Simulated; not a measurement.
# LaLu3O6: the cell at several levels of theory, part 2 of 2

The system is LaLu3O6, A-type host, a generated structure that needn't be the ground state.

Plane waves. Earlier steps stand in the parts before.

## (3) Relaxing with r2SCAN

Start: the result of step 2.

input.yaml reads:

```yaml
crystal:
  lattice:
    - [5.8950757052, 0.0, -0.0593621693]
    - [0.0, 3.6389087245, 0.0]
    - [-0.0661254821, 0.0, 6.5120025018]
  atoms:
    - { symbol: Lu, position: [0.7532307766, 0.0, 0.3305947417] }
    - { symbol: Lu, position: [0.2526886787, 0.5, 0.1705777871] }
    - { symbol: O, position: [0.3597887714, 0.0, 0.3300297185] }
    - { symbol: O, position: [0.6338770697, 0.5, 0.1740579126] }
    - { symbol: O, position: [-0.0117443655, 0.0, 0.042027442] }
    - { symbol: La, position: [0.7751688977, 0.5, 0.8448578851] }
    - { symbol: Lu, position: [0.2682504209, 0.0, 0.6443387207] }
    - { symbol: O, position: [0.315744711, 0.5, 0.8314934782] }
    - { symbol: O, position: [0.6420042426, 0.0, 0.6540950728] }
    - { symbol: O, position: [0.0109907969, 0.5, 0.4779272212] }
kpoints:
  mp_grid: { grid: [4, 6, 4] }
hamiltonian:
  xc: r2scan
scf:
  occupations: { method: fermi_dirac, width: 0.02 }
relax:
  f_tol: 0.005
  cell: {}
```

Run with:

```
> dft run input.yaml --threads 2 --pin off --max-ram 29491MiB --backend cpu --events-out ev --progress --plain --runs-dir out
```

Log:

```text
Engine: dft, x86_64-unknown-linux-gnu
Pseudopotentials: kind: paw
Pseudopotential: Lu, paw, valence charge 25, recommended cutoff 500 eV (meta_gga), Lu.paw
Pseudopotential: O, paw, valence charge 6, recommended cutoff 500 eV (meta_gga), O.paw
Pseudopotential: La, paw, valence charge 11, recommended cutoff 500 eV (meta_gga), La.paw
Functional definition: r2SCAN
  parameter k0 = 0.174
  parameter k1 = 0.065
  parameter a1 = 4.9479
  exchange = r2scan_x(k0 = k0, k1 = k1, a1 = a1)
  correlation = r2scan_c
Crystal: 10 atoms, lattice volume = 139.679 Å³
Basis set: ecut = 500 eV, 3549 PW (Γ), exchange–correlation on 180×108×192 points (64 copies of the dense FFT grid, shifted against one another)
Bands: 74, of which v1, the nominal top of the filled ones, is band 61 counted from 1 (60 counted from 0)
Symmetry: 2 space group operations
Space group: Pm (ITA 6), of the structure as read, at distance tolerance 5.2e-5 Å
k-points: 40 of 96 (time reversal used)
Non-local potential: Lu, projectors of the file, l = 0: 3, l = 1: 2, l = 2: 2, l = 3: 3
Non-local potential: O, projectors of the file, l = 0: 2, l = 1: 2, l = 2: 1
Non-local potential: La, projectors of the file, l = 0: 3, l = 1: 2, l = 2: 2, l = 3: 3
PAW form: soft (Blöchl's): semilocal exchange-correlation on the pseudo side does not see the compensation charge
PAW frozen core: Lu, regenerated for the run's functional (the file was generated under x = pbe(κ = 0.804, μ = 0.2195149727645171), c = pbe(β = 0.06672455060314922))
PAW frozen core: O, regenerated for the run's functional (the file was generated under x = pbe(κ = 0.804, μ = 0.2195149727645171), c = pbe(β = 0.06672455060314922))
PAW frozen core: La, regenerated for the run's functional (the file was generated under x = pbe(κ = 0.804, μ = 0.2195149727645171), c = pbe(β = 0.06672455060314922))
PAW one-centre angular grid: Lu, 974 points (default); XC on 160 Gauss nodes
PAW one-centre angular grid: O, 302 points (default); XC on 160 Gauss nodes
PAW one-centre angular grid: La, 974 points (default); XC on 160 Gauss nodes
Initial density: superposition of atomic densities (neutral atoms: chi_scale 0, normalization atom), corrected by the library's trained network
Initial wavefunctions: pseudopotential atomic-orbital guess
Functional: x = r2scan, c = r2scan; τ floored in thin density (d = 2e-4 eV/Å³)
SCF iter   1: F=—  HF=-53928.791921 eV  |F-HF|=—  |Δ(HF+E_count)|=         —  Δρ=1.19e-2  dr2=2.12e-1  dr2_τ=4.17e-1  ethr=1.77e-3  ⟨swp⟩=5.1  Hψ=12273  notcnv=0  defer=12
preconditioner: auto → Resta (q_TF=auto, 2.667 Å⁻¹)  ε∞=6.3  [insulator: Δε(μ)=4.309 eV  Ē_g=14.748 eV  σ=0.020 eV  W_gap=1.00  n_scr=42 (ndim 8)  ℏωp=33.8 eV  f_vac=0.045  D(μ)=0.00/eV (n_scr^D=0)  ε∞_Penn≈6.3]
SCF iter   2: F=—  HF=-53928.994193 eV  |F-HF|=—  |Δ(HF+E_count)|=   2.02e-1  Δρ=7.26e-3  dr2=5.39e-2  dr2_τ=1.17e-2  ethr=1.74e-4  ⟨swp⟩=4.0  Hψ=6734  notcnv=0  defer=226
SCF iter   3: F=—  HF=-53928.962156 eV  |F-HF|=—  |Δ(HF+E_count)|=   3.20e-2  Δρ=4.39e-3  dr2=1.98e-2  dr2_τ=1.68e-3  ethr=4.41e-5  ⟨swp⟩=4.1  Hψ=5899  notcnv=0  defer=106
automatic band count: iteration 3 solves 71 bands in place of 74: the levels show a gap, and the empty bands left out lie too high to hold charge; the band table lists the bands solved (type scf.n_extra_bands for more)
SCF iter   4: F=—  HF=-53928.959443 eV  |F-HF|=—  |Δ(HF+E_count)|=   2.71e-3  Δρ=1.42e-3  dr2=2.18e-3  dr2_τ=1.96e-4  ethr=1.62e-5  ⟨swp⟩=3.4  Hψ=6258  notcnv=0  defer=93
SCF iter   5: F=—  HF=-53928.959314 eV  |F-HF|=—  |Δ(HF+E_count)|=   1.29e-4  Δρ=3.84e-4  dr2=1.70e-4  dr2_τ=2.49e-5  ethr=1.79e-6  ⟨swp⟩=2.8  Hψ=5427  notcnv=0  defer=93
SCF iter   6: F=—  HF=-53928.959330 eV  |F-HF|=—  |Δ(HF+E_count)|=   1.58e-5  Δρ=1.62e-4  dr2=3.52e-5  dr2_τ=4.99e-6  ethr=1.39e-7  ⟨swp⟩=2.0  Hψ=4906  notcnv=0  defer=93
SCF iter   7: F=—  HF=-53928.959330 eV  |F-HF|=—  |Δ(HF+E_count)|=   3.23e-7  Δρ=5.26e-5  dr2=3.87e-6  dr2_τ=3.38e-7  ethr=2.89e-8  ⟨swp⟩=2.0  Hψ=5214  notcnv=0  defer=93
SCF iter   8: F=—  HF=-53928.959330 eV  |F-HF|=—  |Δ(HF+E_count)|=   3.55e-8  Δρ=3.17e-5  dr2=1.48e-6  dr2_τ=1.50e-7  ethr=3.17e-9  ⟨swp⟩=2.1  Hψ=5190  notcnv=0  defer=93
SCF iter   9: F=—  HF=-53928.959329 eV  |F-HF|=—  |Δ(HF+E_count)|=   5.32e-7  Δρ=1.34e-5  dr2=3.30e-7  dr2_τ=1.41e-8  ethr=1.21e-9  ⟨swp⟩=2.0  Hψ=5187  notcnv=0  defer=93
SCF iter  10: F=-53928.959329 eV  HF=-53928.959329 eV  |F-HF|=3.15e-8  |Δ(HF+E_count)|=   4.32e-8  Δρ=5.89e-6  dr2=5.70e-8  dr2_τ=5.78e-9  ethr=8.20e-11  ⟨swp⟩=5.0  Hψ=12748  notcnv=0
SCF 1 converged in 10 iterations: F = -53928.959329 eV  dr2 = 5.70e-8
relax step   1: F+E_penalty+E_count = -53928.95932929 eV  Δ(F+E_penalty+E_count) = +0.000e0 eV  max|allowed force component| = 1.282e-1 eV/Å  Δτ_max = 0.0000 Å  P = -3.492 GPa  Ω = 139.679 Å³  (10 SCF iters, dr2 threshold 1.00e-7 eV, accepted)
Crystal: 10 atoms, lattice volume = 133.581 Å³
Basis set: ecut = 500 eV, 3413 PW (Γ), exchange–correlation on 180×108×192 points (64 copies of the dense FFT grid, shifted against one another)
Initial density: handed on by an earlier stage of this run
Initial wavefunctions: those handed on with the density
iter 1 solved again at ethr=6.02e-5 eV; its pass at ethr=3.10e-3 eV (dr2=7.34e-2 eV) is discarded
SCF iter   1: F=—  HF=-53928.771331 eV  |F-HF|=—  |Δ(HF+E_count)|=         —  Δρ=7.14e-3  dr2=7.58e-2  dr2_τ=4.47e-1  ethr=6.02e-5  ⟨swp⟩=3.1  Hψ=14266  notcnv=0
automatic band count: iteration 1 solves 71 bands in place of 74: the levels show a gap, and the empty bands left out lie too high to hold charge; the band table lists the bands solved (type scf.n_extra_bands for more)
preconditioner: auto → Resta (q_TF=auto, 2.687 Å⁻¹)  ε∞=7.1  [insulator: Δε(μ)=3.978 eV  Ē_g=14.063 eV  σ=0.020 eV  W_gap=1.00  n_scr=42 (ndim 8)  ℏωp=34.6 eV  f_vac=0.041  D(μ)=0.00/eV (n_scr^D=0)  ε∞_Penn≈7.1]
SCF iter   2: F=—  HF=-53928.968077 eV  |F-HF|=—  |Δ(HF+E_count)|=   1.97e-1  Δρ=3.79e-3  dr2=2.12e-2  dr2_τ=8.81e-4  ethr=6.02e-5  ⟨swp⟩=3.3  Hψ=6090  notcnv=0
SCF iter   3: F=—  HF=-53928.963421 eV  |F-HF|=—  |Δ(HF+E_count)|=   4.66e-3  Δρ=1.70e-3  dr2=2.86e-3  dr2_τ=3.47e-4  ethr=1.74e-5  ⟨swp⟩=3.8  Hψ=5966  notcnv=0
SCF iter   4: F=—  HF=-53928.963599 eV  |F-HF|=—  |Δ(HF+E_count)|=   1.78e-4  Δρ=9.15e-4  dr2=8.39e-4  dr2_τ=1.18e-4  ethr=2.35e-6  ⟨swp⟩=2.4  Hψ=5657  notcnv=0
SCF iter   5: F=—  HF=-53928.963318 eV  |F-HF|=—  |Δ(HF+E_count)|=   2.81e-4  Δρ=4.05e-4  dr2=2.36e-4  dr2_τ=5.46e-5  ethr=6.88e-7  ⟨swp⟩=2.0  Hψ=5328  notcnv=0
SCF iter   6: F=—  HF=-53928.963141 eV  |F-HF|=—  |Δ(HF+E_count)|=   1.77e-4  Δρ=1.85e-4  dr2=5.31e-5  dr2_τ=2.40e-6  ethr=1.93e-7  ⟨swp⟩=2.2  Hψ=5305  notcnv=0
SCF iter   7: F=—  HF=-53928.963148 eV  |F-HF|=—  |Δ(HF+E_count)|=   7.22e-6  Δρ=8.15e-5  dr2=9.66e-6  dr2_τ=1.61e-6  ethr=4.35e-8  ⟨swp⟩=2.0  Hψ=5436  notcnv=0
SCF iter   8: F=—  HF=-53928.963151 eV  |F-HF|=—  |Δ(HF+E_count)|=   2.48e-6  Δρ=4.05e-5  dr2=1.40e-6  dr2_τ=1.78e-7  ethr=7.92e-9  ⟨swp⟩=2.0  Hψ=5000  notcnv=0
SCF iter   9: F=—  HF=-53928.963151 eV  |F-HF|=—  |Δ(HF+E_count)|=   3.14e-7  Δρ=2.26e-5  dr2=4.71e-7  dr2_τ=6.05e-8  ethr=8.20e-10  ⟨swp⟩=5.0  Hψ=12331  notcnv=0
SCF iter  10: F=-53928.963151 eV  HF=-53928.963151 eV  |F-HF|=8.28e-8  |Δ(HF+E_count)|=   3.33e-7  Δρ=7.64e-6  dr2=6.49e-8  dr2_τ=1.17e-8  ethr=3.86e-10  ⟨swp⟩=4.1  Hψ=10323  notcnv=0
SCF 2 converged in 10 iterations: F = -53928.963151 eV  dr2 = 6.49e-8
relax step   2: F+E_penalty+E_count = -53928.96315067 eV  Δ(F+E_penalty+E_count) = -3.821e-3 eV  max|allowed force component| = 3.590e-1 eV/Å  Δτ_max = 0.0386 Å  P = +2.597 GPa  Ω = 133.581 Å³  energy of the carried Pulay correction = +3.409e-3 eV  (10 SCF iters, dr2 threshold 1.00e-6 eV, accepted)
Crystal: 10 atoms, lattice volume = 136.476 Å³
Basis set: ecut = 500 eV, 3477 PW (Γ), exchange–correlation on 180×108×192 points (64 copies of the dense FFT grid, shifted against one another)
iter 1 solved again at ethr=4.06e-5 eV; its pass at ethr=3.10e-3 eV (dr2=4.95e-2 eV) is discarded
SCF iter   1: F=—  HF=-53928.911254 eV  |F-HF|=—  |Δ(HF+E_count)|=         —  Δρ=5.65e-3  dr2=5.04e-2  dr2_τ=2.28e-1  ethr=4.06e-5  ⟨swp⟩=3.3  Hψ=13700  notcnv=0  defer=1
automatic band count: iteration 1 solves 71 bands in place of 74: the levels show a gap, and the empty bands left out lie too high to hold charge; the band table lists the bands solved (type scf.n_extra_bands for more)
preconditioner: auto → Resta (q_TF=auto, 2.678 Å⁻¹)  ε∞=7.0  [insulator: Δε(μ)=4.061 eV  Ē_g=13.959 eV  σ=0.020 eV  W_gap=1.00  n_scr=42 (ndim 8)  ℏωp=34.2 eV  f_vac=0.049  D(μ)=0.00/eV (n_scr^D=0)  ε∞_Penn≈7.0]
SCF iter   2: F=—  HF=-53929.001089 eV  |F-HF|=—  |Δ(HF+E_count)|=   8.98e-2  Δρ=2.54e-3  dr2=9.74e-3  dr2_τ=5.72e-4  ethr=4.06e-5  ⟨swp⟩=3.5  Hψ=6276  notcnv=0
SCF iter   3: F=—  HF=-53928.999165 eV  |F-HF|=—  |Δ(HF+E_count)|=   1.92e-3  Δρ=1.12e-3  dr2=1.26e-3  dr2_τ=1.63e-4  ethr=7.99e-6  ⟨swp⟩=3.5  Hψ=5939  notcnv=0
SCF iter   4: F=—  HF=-53928.999190 eV  |F-HF|=—  |Δ(HF+E_count)|=   2.48e-5  Δρ=6.30e-4  dr2=4.40e-4  dr2_τ=3.06e-5  ethr=1.03e-6  ⟨swp⟩=2.5  Hψ=5696  notcnv=0
SCF iter   5: F=—  HF=-53928.999072 eV  |F-HF|=—  |Δ(HF+E_count)|=   1.18e-4  Δρ=4.32e-4  dr2=2.23e-4  dr2_τ=2.61e-5  ethr=3.61e-7  ⟨swp⟩=2.0  Hψ=5281  notcnv=0
SCF iter   6: F=—  HF=-53928.998997 eV  |F-HF|=—  |Δ(HF+E_count)|=   7.49e-5  Δρ=1.33e-4  dr2=2.41e-5  dr2_τ=1.22e-6  ethr=1.83e-7  ⟨swp⟩=2.0  Hψ=4984  notcnv=0
SCF iter   7: F=—  HF=-53928.998999 eV  |F-HF|=—  |Δ(HF+E_count)|=   2.52e-6  Δρ=4.87e-5  dr2=6.26e-6  dr2_τ=3.21e-7  ethr=1.97e-8  ⟨swp⟩=2.0  Hψ=5117  notcnv=0
SCF iter   8: F=—  HF=-53928.999000 eV  |F-HF|=—  |Δ(HF+E_count)|=   7.48e-7  Δρ=3.90e-5  dr2=1.52e-6  dr2_τ=2.18e-7  ethr=5.13e-9  ⟨swp⟩=2.0  Hψ=5280  notcnv=0
SCF iter   9: F=-53928.998998 eV  HF=-53928.998998 eV  |F-HF|=3.02e-8  |Δ(HF+E_count)|=   1.50e-6  Δρ=1.55e-5  dr2=2.29e-7  dr2_τ=2.65e-8  ethr=8.20e-10  ⟨swp⟩=5.0  Hψ=12212  notcnv=0
SCF 3 converged in 9 iterations: F = -53928.998998 eV  dr2 = 2.29e-7
relax step   3: F+E_penalty+E_count = -53928.99899842 eV  Δ(F+E_penalty+E_count) = -3.585e-2 eV  max|allowed force component| = 6.120e-2 eV/Å  Δτ_max = 0.0287 Å  P = -0.093 GPa  Ω = 136.476 Å³  energy of the carried Pulay correction = +1.772e-3 eV  (9 SCF iters, dr2 threshold 1.00e-6 eV, accepted)
[... 12 lines left out ...]
relax step   4: F+E_penalty+E_count = -53928.99939215 eV  Δ(F+E_penalty+E_count) = -3.937e-4 eV  max|allowed force component| = 3.855e-2 eV/Å  Δτ_max = 0.0022 Å  P = -0.011 GPa  Ω = 136.390 Å³  energy of the carried Pulay correction = +1.820e-3 eV  (6 SCF iters, dr2 threshold 2.34e-7 eV, accepted)
[... 13 lines left out ...]
relax step   5: F+E_penalty+E_count = -53928.99997584 eV  Δ(F+E_penalty+E_count) = -5.837e-4 eV  max|allowed force component| = 1.878e-2 eV/Å  Δτ_max = 0.0130 Å  P = -0.010 GPa  Ω = 136.390 Å³  energy of the carried Pulay correction = +1.820e-3 eV  (8 SCF iters, dr2 threshold 9.29e-8 eV, accepted)
[... 14 lines left out ...]
relax step   6: F+E_penalty+E_count = -53929.00004847 eV  Δ(F+E_penalty+E_count) = -7.263e-5 eV  max|allowed force component| = 1.613e-2 eV/Å  Δτ_max = 0.0060 Å  P = -0.004 GPa  Ω = 136.393 Å³  energy of the carried Pulay correction = +1.818e-3 eV  (8 SCF iters, dr2 threshold 2.20e-8 eV, accepted)
[... 12 lines left out ...]
relax step   7: F+E_penalty+E_count = -53929.00009131 eV  Δ(F+E_penalty+E_count) = -4.284e-5 eV  max|allowed force component| = 2.226e-3 eV/Å  Δτ_max = 0.0027 Å  P = -0.001 GPa  Ω = 136.399 Å³  energy of the carried Pulay correction = +1.815e-3 eV  (7 SCF iters, dr2 threshold 1.63e-8 eV, accepted)
Initial wavefunctions: pseudopotential atomic-orbital guess (no wavefunctions were taken with the density)
iter 1 solved again at ethr=1.95e-8 eV; its pass at ethr=3.10e-3 eV (dr2=2.38e-5 eV) is discarded
SCF iter   1: F=—  HF=-53928.998277 eV  |F-HF|=—  |Δ(HF+E_count)|=         —  Δρ=8.03e-5  dr2=8.44e-7  dr2_τ=4.73e-6  ethr=1.95e-8  ⟨swp⟩=4.9  Hψ=23195  notcnv=0
preconditioner: auto → Resta (q_TF=auto, 2.678 Å⁻¹)  ε∞=6.8  [insulator: Δε(μ)=4.016 eV  Ē_g=14.229 eV  σ=0.020 eV  W_gap=1.00  n_scr=42 (ndim 8)  ℏωp=34.2 eV  f_vac=0.047  D(μ)=0.00/eV (n_scr^D=0)  ε∞_Penn≈6.8]
SCF iter   2: F=—  HF=-53928.998276 eV  |F-HF|=—  |Δ(HF+E_count)|=   2.55e-7  Δρ=4.22e-5  dr2=2.51e-7  dr2_τ=2.70e-7  ethr=6.92e-10  ⟨swp⟩=2.0  Hψ=5048  notcnv=0
SCF iter   3: F=—  HF=-53928.998277 eV  |F-HF|=—  |Δ(HF+E_count)|=   4.95e-7  Δρ=1.23e-5  dr2=5.59e-8  dr2_τ=2.08e-8  ethr=2.06e-10  ⟨swp⟩=2.0  Hψ=5400  notcnv=0
SCF iter   4: F=—  HF=-53928.998277 eV  |F-HF|=—  |Δ(HF+E_count)|=   3.82e-8  Δρ=2.01e-6  dr2=3.14e-9  dr2_τ=8.70e-10  ethr=4.58e-11  ⟨swp⟩=2.0  Hψ=5360  notcnv=0
SCF iter   5: F=—  HF=-53928.998277 eV  |F-HF|=—  |Δ(HF+E_count)|=  2.69e-10  Δρ=8.50e-7  dr2=6.91e-10  dr2_τ=6.02e-11  ethr=2.58e-12  ⟨swp⟩=2.0  Hψ=5079  notcnv=0
SCF iter   6: F=-53928.998277 eV  HF=-53928.998277 eV  |F-HF|=2.18e-11  |Δ(HF+E_count)|=  8.00e-11  Δρ=2.05e-7  dr2=7.49e-11  dr2_τ=6.18e-12  ethr=1.00e-12  ⟨swp⟩=4.0  Hψ=13840  notcnv=0
SCF 8 converged in 6 iterations: F = -53928.998277 eV  dr2 = 7.49e-11
relax step   8: F+E_penalty+E_count = -53928.99827673 eV  Δ(F+E_penalty+E_count) = +1.815e-3 eV  max|allowed force component| = 2.396e-3 eV/Å  Δτ_max = 0.0000 Å  P = +0.007 GPa  Ω = 136.399 Å³  stress off target by 1.03e-2 GPa  SCF on the basis re-selected at this cell (its energy is not comparable with the rows above)  (6 SCF iters)
basis re-selected at this cell: Δ(F+E_penalty+E_count) = +1.815e-3 eV, ΔP = +0.008 GPa vs the last step (what re-selecting the basis moved, of the pressure what is left beyond the Pulay correction that the steps carried, after the strain that the cell walked since its last selection, with what the two solves' SCF thresholds leave and, on support functions, any second-order correction that the steps lacked; it is no measure of the basis error at this ecutwfc). This SCF's stress stands 1.03e-2 GPa from its target on what of the cell is left free (relax.cell.stress_tol is 5.00e-2 GPa) and its largest allowed force component is 2.40e-3 eV/Å (relax.f_tol is 5.00e-3 eV/Å): within both
SCF converged after 6 iterations
Free energy (F): -53928.998277 eV
Harris-Foulkes:  -53928.998277 eV  (|F-HF|=2.18e-11)
Internal energy: -53928.998277 eV  (E = F + TS)
E sigma→0 (E₀):  -53928.998277 eV
Fermi energy:    14.045761 eV
--- Per-component energies (eV) ---
  E_band       = 194.721270
  E_kinetic    = 2519.376938
  E_local      = -22944.823872  (includes V_loc(G=0)·N_el)
  E_nonlocal   = 2090.575418
  E_hartree    = 9656.505723
  E_xc         = -1226.311510
  E_vxc        = -1685.063163  (∫ρ·V_xc dr)
  E_paw        = -28548.666862  (= ΣΔE_a)
  E_vpaw       = 804.478477  (= ΣTr[D̂ρ^β])
  E_aug_tail   = 0.006133  (compensation charges beyond the density's cutoff)
  E_vtau       = 97.160404  (kinetic-family band-sum trace: ∫τ·v_τ [+ j·A + Jᵃ·Aᵃ] dr)
  E_ewald      = -15477.569681
  E_core_change = 1.909436  (= ΣΔE_core)
  E_smearing   = -0.000000  (= −TS)
  E_closure    = 0.000000  (closes the sum)
  Σ components = -53928.998277   (vs F -53928.998277, Δ=0.00e0)
--- Forces (eV/Å), atoms counted from 1 ---
  atom   1  Lu    -0.00006110     0.00000000     0.00239694
  atom   2  Lu    -0.00099447    -0.00000000    -0.00003782
  atom   3  O      0.00040975     0.00000000     0.00058583
  atom   4  O      0.00102158    -0.00000000    -0.00015289
  atom   5  O     -0.00146391    -0.00000000    -0.00067732
  atom   6  La    -0.00022447    -0.00000000    -0.00079398
  atom   7  Lu     0.00069431    -0.00000000    -0.00084171
  atom   8  O      0.00053225     0.00000000    -0.00004168
  atom   9  O      0.00058123    -0.00000000    -0.00017036
  atom  10  O     -0.00053736    -0.00000000    -0.00025426
  max |Σ_I F_I| component: 4.22e-5 eV/Å
--- Stress (GPa, compression-positive) ---
        0.000760       0.000000       0.000174
        0.000000       0.010296       0.000000
        0.000174       0.000000       0.008547
  P = ⅓ Tr σ = 0.0065 GPa (0.065 kbar)
--- Relaxed structure (7 steps of the walk, 7 accepted, 1 SCFs on fresh bases) ---
  F+E_penalty+E_count = -53928.99827673 eV   max|allowed force component| = 2.396e-3 eV/Å   (the final SCF, on the basis selected at the relaxed cell)
  cell:  # Å, volume = 136.3994 Å³
    - [5.822307714264765, 1.4834510469615106e-17, -0.06960724024317613]
    - [9.081828243478118e-18, 3.6020891738804863, -7.468806141523138e-18]
    - [-0.07670047346018063, -1.3530821539573708e-17, 6.504653283868704]
  atoms:
    - { symbol: Lu, position: [0.7536661884832467, -7.683235163746678e-20, 0.3313281952892037] }
    - { symbol: Lu, position: [0.2520255388566354, 0.5, 0.1697009948994889] }
    - { symbol: O, position: [0.36080308155366, -1.8117910055684424e-19, 0.33065036924900854] }
    - { symbol: O, position: [0.633855253837296, 0.5, 0.173344750561669] }
    - { symbol: O, position: [-0.009448867287688614, -4.0390886392927274e-19, 0.04646547343907068] }
    - { symbol: La, position: [0.7762206728024943, 0.5, 0.8459523256252922] }
    - { symbol: Lu, position: [0.26654369501363684, 3.0162976016176155e-19, 0.641693025192142] }
    - { symbol: O, position: [0.31244263012456996, 0.5, 0.8310001925685229] }
    - { symbol: O, position: [0.6423298102281849, -6.093476066112944e-20, 0.6529158782422059] }
    - { symbol: O, position: [0.011561996387964502, 0.5, 0.47694877483339676] }
```

Run time: 4.1 min. Hardware: 2 threads of AMD EPYC 7R13 (Zen 3), shared host; peak memory 1 GiB.

Ionic steps:

```
step  energy change (meV/atom)  largest force (eV/Å)  pressure (GPa)  volume (Å³/atom)
   1                       0.0                0.1282           -3.49            13.968
   2                      -0.4                0.3590            2.60            13.358
   3                      -4.0                0.0612           -0.09            13.648
   4                      -4.0                0.0385           -0.01            13.639
   5                      -4.1                0.0188           -0.01            13.639
   6                      -4.1                0.0161            0.00            13.639
   7                      -4.1                0.0022            0.00            13.640
   8                      -3.9                0.0024            0.01            13.640
```

Step 8 solves the same cell on a plane-wave basis chosen anew, so the energy can jump there without a move.

The table lists every geometry solved, with passes on a fresh basis, whose energies don't compare exactly with the rows above.

|  | before | after | change |
| --- | --- | --- | --- |
| a (Å) | 5.895 | 5.823 | -1.23 % |
| b (Å) | 3.639 | 3.602 | -1.01 % |
| c (Å) | 6.512 | 6.505 | -0.11 % |
| β (°) | 91.159 | 91.361 | +0.22 % |
| volume (Å³/atom) | 13.968 | 13.640 | -2.35 % |
| shortest distance (Å) | 2.127 | 2.109 | -0.86 % |
| space group | Pm | Pm | same |

## (4) The cells side by side

This closing draws on all 2 parts.

| level | a (Å) | b (Å) | c (Å) | β (°) | volume (Å³/atom) | space group | SCF geometries |
| --- | --- | --- | --- | --- | --- | --- | --- |
| PBE | 5.895 | 3.639 | 6.512 | 91.159 | 13.968 | Pm | 14 |
| r2SCAN | 5.823 | 3.602 | 6.505 | 91.361 | 13.640 | Pm | 8 |

The first relaxation changed the volume by -3.2 % from the start. The volume runs from r2SCAN (least) to PBE (most), a spread of 2.4 %, or 0.8 % in length if all axes shared it alike.
